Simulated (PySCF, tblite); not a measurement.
# C₅H₉BN₂: geometry, infrared bands and NMR shifts

What infrared bands and NMR shifts should C₅H₉BN₂ (`CC#[N+][BH2-][C@@H](C)C#N`) show?

The runs use tblite 0.8.0 and PySCF 2.14.0, with density-fitted response routines of our own; the level of theory stands in each step. All values are computed, except where a source is named. Atoms count from 0, in the outputs and in this text.

### 1 The starting structure

17 atoms, charge 0, multiplicity 1; geometry from: force field or distance geometry start.

Bonds of the start (Å): C0–C1 1.49, C1–N2 1.15, N2–B3 1.50, B3–C4 1.59, C4–C5 1.51, C4–C6 1.45, C6–N7 1.16, C0–H8 1.09, C0–H9 1.10, C0–H10 1.12, B3–H11 1.21, B3–H12 1.19, C4–H13 1.13, C5–H14 1.12, C5–H15 1.10, C5–H16 1.11.

### 2 Relaxing the molecule with GFN2-xTB

What the job is given:

```
{"job": {"kind": "relax", "xc": "GFN2-xTB", "basis": "xTB"}, "charge": 0, "multiplicity": 1}
C      3.490700     0.615000    -0.052100
C      2.115100     0.049700     0.017600
N      1.061100    -0.401800     0.091800
B     -0.323100    -0.977900     0.139100
C     -1.364200    -0.067500    -0.639200
C     -2.761300    -0.456800    -0.208500
C     -1.146700     1.355600    -0.437300
N     -0.985100     2.487500    -0.265300
H      3.889300     0.658900     0.963600
H      4.122100     0.062900    -0.759300
H      3.332100     1.665100    -0.418700
H     -0.291000    -2.083600    -0.341700
H     -0.643200    -1.023000     1.286600
H     -1.193800    -0.302300    -1.732900
H     -3.192300     0.426400     0.330300
H     -2.784100    -1.388200     0.372200
H     -3.332600    -0.607800    -1.147800
```

The run is started by

```bash
OMP_NUM_THREADS=1 python probes_run.py task.json out
```

The driver reads the jobs from task.json and runs them one after another.

The log of the run:

```text
step      E/eV     max force
  0    -606.72378    2.102
  1    -606.87129    2.858
  2    -606.89767    2.891
  3    -607.00407    0.482
  4    -607.02769    1.080
  5    -607.04683    1.572
  6    -607.06720    0.313
  7    -607.07800    0.328
  8    -607.08872    0.515
  9    -607.09465    0.307
 10    -607.09838    0.117
 11    -607.10105    0.195
 12    -607.10366    0.245
 13    -607.10601    0.155
 14    -607.10808    0.115
 15    -607.11001    0.148
 16    -607.11211    0.195
 17    -607.11447    0.169
 18    -607.11702    0.129
 19    -607.11940    0.118
 20    -607.12143    0.148
 21    -607.12329    0.124
 22    -607.12524    0.112
 23    -607.12741    0.132
 24    -607.12967    0.181
 25    -607.13171    0.164
 26    -607.13341    0.097
 27    -607.13485    0.094
 28    -607.13623    0.134
 29    -607.13778    0.144
 30    -607.13966    0.127
 31    -607.14198    0.122
 32    -607.14487    0.128
 33    -607.14841    0.210
 34    -607.15307    0.268
 35    -607.15916    0.266
 36    -607.16625    0.253
 37    -607.17419    0.253
 38    -607.17945    0.598
 39    -607.16360    0.789
 40    -607.18960    0.151
 41    -607.19407    0.218
 42    -607.18709    0.665
 43    -607.20357    0.135
 44    -607.20735    0.127
 45    -607.21101    0.313
 46    -607.21496    0.095
 47    -607.21663    0.099
 48    -607.22008    0.124
 49    -607.22165    0.128
 50    -607.22405    0.116
 51    -607.22557    0.089
 52    -607.22675    0.098
 53    -607.22754    0.106
 54    -607.22823    0.092
 55    -607.22882    0.057
 56    -607.22918    0.034
 57    -607.22939    0.041
 58    -607.22960    0.054
 59    -607.22987    0.046
 60    -607.23021    0.046
 61    -607.23049    0.035
 62    -607.23070    0.049
 63    -607.23085    0.047
 64    -607.23096    0.019
 65    -607.23101    0.012
 66    -607.23103    0.014
 67    -607.23106    0.018
 68    -607.23112    0.021
 69    -607.23118    0.022
 70    -607.23126    0.024
 71    -607.23136    0.025
 72    -607.23148    0.027
 73    -607.23164    0.027
 74    -607.23180    0.031
 75    -607.23195    0.033
 76    -607.23209    0.037
 77    -607.23225    0.033
 78    -607.23243    0.028
 79    -607.23257    0.025
 80    -607.23269    0.027
 81    -607.23280    0.034
 82    -607.23294    0.038
 83    -607.23308    0.029
 84    -607.23318    0.021
 85    -607.23323    0.018
 86    -607.23330    0.025
 87    -607.23341    0.036
 88    -607.23357    0.038
 89    -607.23375    0.029
 90    -607.23389    0.031
 91    -607.23402    0.031
 92    -607.23417    0.038
 93    -607.23438    0.042
 94    -607.23459    0.037
 95    -607.23476    0.036
 96    -607.23491    0.036
 97    -607.23509    0.036
 98    -607.23531    0.055
 99    -607.23553    0.030
100    -607.23567    0.028
101    -607.23577    0.027
102    -607.23588    0.035
103    -607.23605    0.051
104    -607.23620    0.044
105    -607.23627    0.060
106    -607.23630    0.064
107    -607.23634    0.016
108    -607.23637    0.020
109    -607.23642    0.052
110    -607.23649    0.051
111    -607.23656    0.027
112    -607.23660    0.017
113    -607.23666    0.037
114    -607.23674    0.047
115    -607.23682    0.037
116    -607.23688    0.016
117    -607.23691    0.011
118    -607.23693    0.016
119    -607.23695    0.015
120    -607.23697    0.012
121    -607.23700    0.016
122    -607.23703    0.020
123    -607.23707    0.021
124    -607.23712    0.017
125    -607.23718    0.016
126    -607.23723    0.016
127    -607.23726    0.017
128    -607.23729    0.016
129    -607.23733    0.017
130    -607.23738    0.021
131    -607.23745    0.020
132    -607.23752    0.015
133    -607.23758    0.019
134    -607.23763    0.021
135    -607.23769    0.026
136    -607.23776    0.027
137    -607.23784    0.022
138    -607.23794    0.035
139    -607.23808    0.042
140    -607.23822    0.038
141    -607.23833    0.029
142    -607.23840    0.014
143    -607.23843    0.013
144    -607.23845    0.011
145    -607.23846    0.012
146    -607.23847    0.005
```

The steps of the relaxation: (not every step is listed)

| step | energy from step 0 (eV) | largest force (eV/Å) |
| --- | --- | --- |
| 0 | 0.0000 | 2.1018 |
| 1 | -0.1475 | 2.8579 |
| 2 | -0.1739 | 2.8911 |
| 3 | -0.2803 | 0.4819 |
| 4 | -0.3039 | 1.0796 |
| 5 | -0.3230 | 1.5717 |
| 6 | -0.3434 | 0.3133 |
| 7 | -0.3542 | 0.3276 |
| 8 | -0.3649 | 0.5149 |
| 21 | -0.3995 | 0.1238 |
| 34 | -0.4293 | 0.2676 |
| 47 | -0.4928 | 0.0986 |
| 60 | -0.5064 | 0.0462 |
| 73 | -0.5079 | 0.0269 |
| 86 | -0.5095 | 0.0251 |
| 99 | -0.5118 | 0.0300 |
| 112 | -0.5128 | 0.0167 |
| 125 | -0.5134 | 0.0164 |
| 138 | -0.5142 | 0.0349 |
| 141 | -0.5145 | 0.0285 |
| 142 | -0.5146 | 0.0141 |
| 143 | -0.5146 | 0.0128 |
| 144 | -0.5147 | 0.0114 |
| 145 | -0.5147 | 0.0117 |
| 146 | -0.5147 | 0.0051 |

Close pairs (by a distance rule), those that changed most:

| bond | before (Å) | after (Å) | change (Å) |
| --- | --- | --- | --- |
| B3–C4 | 1.587 | 1.681 | +0.094 |
| C0–C1 | 1.489 | 1.426 | -0.063 |
| C4–H13 | 1.132 | 1.096 | -0.035 |
| C5–H14 | 1.121 | 1.088 | -0.033 |
| C0–H10 | 1.124 | 1.091 | -0.033 |
| C4–C6 | 1.454 | 1.426 | -0.028 |
| N2–B3 | 1.500 | 1.476 | -0.024 |
| C5–H16 | 1.110 | 1.091 | -0.019 |

The end geometry stands in the next job.

### 3 Harmonic vibrations with GFN2-xTB

What the job is given:

```
{"job": {"kind": "ir", "xc": "GFN2-xTB", "basis": "xTB"}, "charge": 0, "multiplicity": 1}
C      3.142107     0.840305    -0.046542
C      1.989138     0.013552     0.092624
N      1.057717    -0.649463     0.208676
B     -0.303942    -1.212497     0.297898
C     -1.250488    -0.241633    -0.695356
C     -2.714283    -0.255210    -0.248456
C     -0.723201     1.083421    -0.698073
N     -0.204583     2.108658    -0.677178
H      3.705725     0.859307     0.886140
H      3.778766     0.469012    -0.849409
H      2.806073     1.849831    -0.287797
H     -0.262957    -2.331358    -0.097709
H     -0.613538    -1.118200     1.442735
H     -1.185786    -0.613444    -1.724399
H     -2.810309     0.166318     0.749753
H     -3.078147    -1.279656    -0.224611
H     -3.339290     0.323086    -0.929862
```

The log of the run:

```text
mode    cm-1     km/mol
  1      30.6     11.85
  2      61.2      8.93
  3      64.5      1.27
  4     155.2      1.11
  5     161.1      1.01
  6     196.7      1.23
  7     219.3      4.24
  8     283.9      4.19
  9     289.6      0.23
 10     337.4      0.74
 11     383.7      4.87
 12     517.5      7.09
 13     553.6      7.48
 14     719.4      1.92
 15     727.1      4.78
 16     800.1     19.20
 17     916.3     30.80
 18     937.8      1.45
 19     986.7     21.06
 20    1003.8     11.58
 21    1024.1      1.58
 22    1028.9     52.45
 23    1070.8    125.82
 24    1088.7      7.53
 25    1112.9     15.63
 26    1170.6     24.33
 27    1181.3     11.49
 28    1288.2      2.60
 29    1360.5     41.85
 30    1402.6     15.11
 31    1403.3     19.45
 32    1405.9      0.04
 33    1498.0      1.72
 34    1502.1      2.58
 35    2370.9    272.86
 36    2388.4     15.45
 37    2463.0    143.11
 38    2483.5    161.28
 39    2914.0     46.19
 40    2996.1     55.52
 41    3004.7      2.07
 42    3009.0      0.97
 43    3011.5      0.88
 44    3033.9     37.34
 45    3039.3     28.41
```

The strongest bands and the atoms that carry them (share of the mass-weighted mode):

| cm⁻¹ | km/mol | atoms |
| --- | --- | --- |
| 1029 | 52.5 | H12 43 %, H11 15 %, B3 14 % |
| 1071 | 125.8 | N2 31 %, C0 25 %, C1 14 % |
| 1360 | 41.9 | H10 30 %, C0 24 %, H8 23 %, H9 21 % |
| 2371 | 272.9 | C6 59 %, N7 38 % |
| 2463 | 143.1 | H12 89 % |
| 2484 | 161.3 | H11 90 % |
| 2914 | 46.2 | H13 93 % |
| 2996 | 55.5 | H16 92 % |

### 4 Nuclear shieldings: PBE0/pcSseg-1

Settings changed since step 3:

```diff
@@ -1,2 +1,2 @@
-{"job": {"kind": "ir", "xc": "GFN2-xTB", "basis": "xTB"}, "charge": 0, "multiplicity": 1}
+{"job": {"kind": "nmr", "xc": "PBE0", "basis": "pcSseg-1"}, "charge": 0, "multiplicity": 1}
 C      3.142107     0.840305    -0.046542
```

Level: GIAO PBE0/pcSseg-1 NMR shielding, non-relativistic, gas phase.

The log of the run:

```text
coarse grid: 14224 points
cycle   1  E = -329.7025028602  dE =  1.040e+00  |g| = 5.651e-01  |ddm| = 3.629e+00
cycle   2  E = -329.5387515925  dE =  1.638e-01  |g| = 1.058e+00  |ddm| = 1.335e+00
cycle   3  E = -329.7869714855  dE = -2.482e-01  |g| = 1.543e-01  |ddm| = 7.519e-01
cycle   4  E = -329.7916111773  dE = -4.640e-03  |g| = 6.200e-02  |ddm| = 1.288e-01
cycle   5  E = -329.7921984914  dE = -5.873e-04  |g| = 3.191e-02  |ddm| = 4.765e-02
cycle   6  E = -329.7924065414  dE = -2.080e-04  |g| = 8.847e-03  |ddm| = 2.529e-02
cycle   7  E = -329.7924243363  dE = -1.779e-05  |g| = 1.418e-03  |ddm| = 7.422e-03
cycle   8  E = -329.7924248276  dE = -4.913e-07  |g| = 2.768e-04  |ddm| = 1.571e-03
final grid: 137584 points
cycle   9  E = -329.8358572376  dE = -4.339e-05  |g| = 7.470e-03  |ddm| = 3.246e-02
cycle  10  E = -329.8358562179  dE =  1.020e-06  |g| = 7.924e-03  |ddm| = 1.290e-02
cycle  11  E = -329.8358709214  dE = -1.470e-05  |g| = 2.143e-03  |ddm| = 6.586e-03
cycle  12  E = -329.8358719020  dE = -9.806e-07  |g| = 3.802e-04  |ddm| = 1.423e-03
cycle  13  E = -329.8358719305  dE = -2.848e-08  |g| = 1.270e-04  |ddm| = 3.313e-04
cycle  14  E = -329.8358719337  dE = -3.263e-09  |g| = 5.215e-05  |ddm| = 1.208e-04
cycle  15  E = -329.8358719342  dE = -5.164e-10  |g| = 1.964e-05  |ddm| = 4.538e-05
converged SCF energy = -329.8358719342

GIAO shielding tensors (ppm)
atom      isotropic    diamagn.    paramagn.     s11        s22        s33       span
  0 C      184.216     250.332     -66.117    174.334    177.146    201.166     26.832
  1 C       63.397     274.650    -211.253    -31.248    -25.159    246.599    277.847
  2 N       39.127     333.762    -294.635   -103.344   -101.737    322.462    425.805
  3 B      131.524     190.205     -58.681    118.768    131.681    144.122     25.353
  4 C      171.288     253.446     -82.159    154.547    171.892    187.424     32.877
  5 C      168.109     244.041     -75.932    155.047    163.042    186.237     31.189
  6 C       51.456     266.297    -214.841    -73.350    -63.148    290.865    364.215
  7 N      -13.420     345.239    -358.659   -172.311   -158.523    290.573    462.883
  8 H       29.318      26.541       2.778     24.409     26.814     36.732     12.323
  9 H       29.363      26.658       2.706     24.526     26.912     36.652     12.125
 10 H       28.393      30.042      -1.649     22.415     28.146     34.618     12.204
 11 H       29.766      30.924      -1.158     26.129     29.952     33.217      7.088
 12 H       29.858      31.779      -1.920     25.886     30.795     32.894      7.008
 13 H       29.779      32.258      -2.480     26.305     27.702     35.329      9.024
 14 H       30.517      29.504       1.013     26.504     28.975     36.073      9.569
 15 H       30.633      28.388       2.245     25.864     28.526     37.510     11.646
 16 H       30.225      27.735       2.491     25.310     27.880     37.486     12.175
```

It took 21 s on 1 thread of Intel Xeon 6975P-C, shared host; peak memory 0.82 GiB.

The references, computed at this level on geometries of the same kind, shield at (ppm): ¹H TMS 31.72, ¹³C TMS 186.9, ¹⁵N NH3 267.7, ¹¹B BF3·OEt2 100.1. Their shielding less the atom's gives the shift. The references are single molecules in the gas phase, so shifts against H2O, NH3, PH3, H3PO4 or CFCl3 are not on the usual liquid scales and can be off by tens of ppm. Atoms listed in one row are averaged.

| atoms | environment | σ (ppm) | δ (ppm) | δ scaled to CDCl3 |
| --- | --- | --- | --- | --- |
| C6 | nitrile carbon | 51.5 | 135.5 | 130.3 |
| C1 | nitrilium-type carbon | 63.4 | 123.5 | 118.6 |
| C5 | methyl carbon | 168.1 | 18.8 | 16.5 |
| C4 | sp3 CH bonded to B, α to a nitrile | 171.3 | 15.6 | 13.3 |
| C0 | methyl carbon α to a nitrile | 184.2 | 2.7 | 0.7 |
| H8, H9, H10 | hydrogen on a methyl carbon α to a nitrile | 29.02 | 2.69 | 2.64 |
| H11 | hydrogen on a boron bonded to C, N | 29.77 | 1.95 | – |
| H13 | hydrogen on an sp3 CH bonded to B, α to a nitrile | 29.78 | 1.94 | 1.93 |
| H12 | hydrogen on a boron bonded to C, N | 29.86 | 1.86 | – |
| H14, H15, H16 | hydrogen on a methyl carbon | 30.46 | 1.26 | 1.29 |
| N7 | nitrile nitrogen | -13.4 | 281.1 | – |
| N2 | donor nitrogen of a Lewis adduct | 39.1 | 228.6 | – |
| B3 | boron bonded to C, N, 2 H | 131.5 | -31.5 | – |

The scaled column applies a straight-line fit of computed shieldings to shifts measured in CDCl3 (root-mean-square error 0.16 ppm for H, 1.9 ppm for C).

Charges from the same density, by scheme (e):

| atoms | Mulliken | IAO | Hirshfeld | ESP fit |
| --- | --- | --- | --- | --- |
| C0 | -0.18 | -0.46 | -0.06 | -0.51 |
| C1 | 0.22 | 0.26 | 0.19 | 0.43 |
| N2 | -0.32 | 0.01 | -0.01 | -0.18 |
| B3 | 0.16 | -0.23 | -0.03 | -0.04 |
| C4 | -0.47 | -0.25 | -0.07 | 0.20 |
| C5 | -0.21 | -0.40 | -0.11 | -0.38 |
| C6 | 0.10 | 0.16 | 0.08 | 0.26 |
| N7 | -0.32 | -0.33 | -0.28 | -0.52 |

Mayer bond orders: C0–C1 1.06, C1–N2 2.58, N2–B3 0.74, B3–C4 0.76, C4–C5 1.03, C4–C6 1.03, C6–N7 3.00.

### 5 Results

```
                                                              quantity                              value
                             strongest single infrared mode (GFN2-xTB)              2371 cm⁻¹, 273 km/mol
                                          zero-point energy (GFN2-xTB)                      82.3 kcal/mol
                                ¹³C shifts against TMS (PBE0/pcSseg-1)  135.5, 123.5, 18.8, 15.6, 2.7 ppm
¹H shifts against TMS (PBE0/pcSseg-1, means over atoms taken as alike)   2.69, 1.95, 1.94, 1.86, 1.26 ppm
                                ¹⁵N shifts against NH3 (PBE0/pcSseg-1)                   281.1, 228.6 ppm
                           ¹¹B shifts against BF3·OEt2 (PBE0/pcSseg-1)                          -31.5 ppm
```

Over 146 steps the energy fell by 0.515 eV; of the close pairs, B3–C4 changed most, 1.587 to 1.681 Å. All 45 modes are real, so the xTB geometry is a minimum. The strongest single mode, at 2371 cm⁻¹, moves mainly C6 and N7. GFN2-xTB is a fitted tight-binding method: band positions and strengths are rough. Its intensities can rank the bands wrongly. At PBE0/pcSseg-1: The largest span, 463 ppm, is at N7, where the paramagnetic term is -359 ppm.
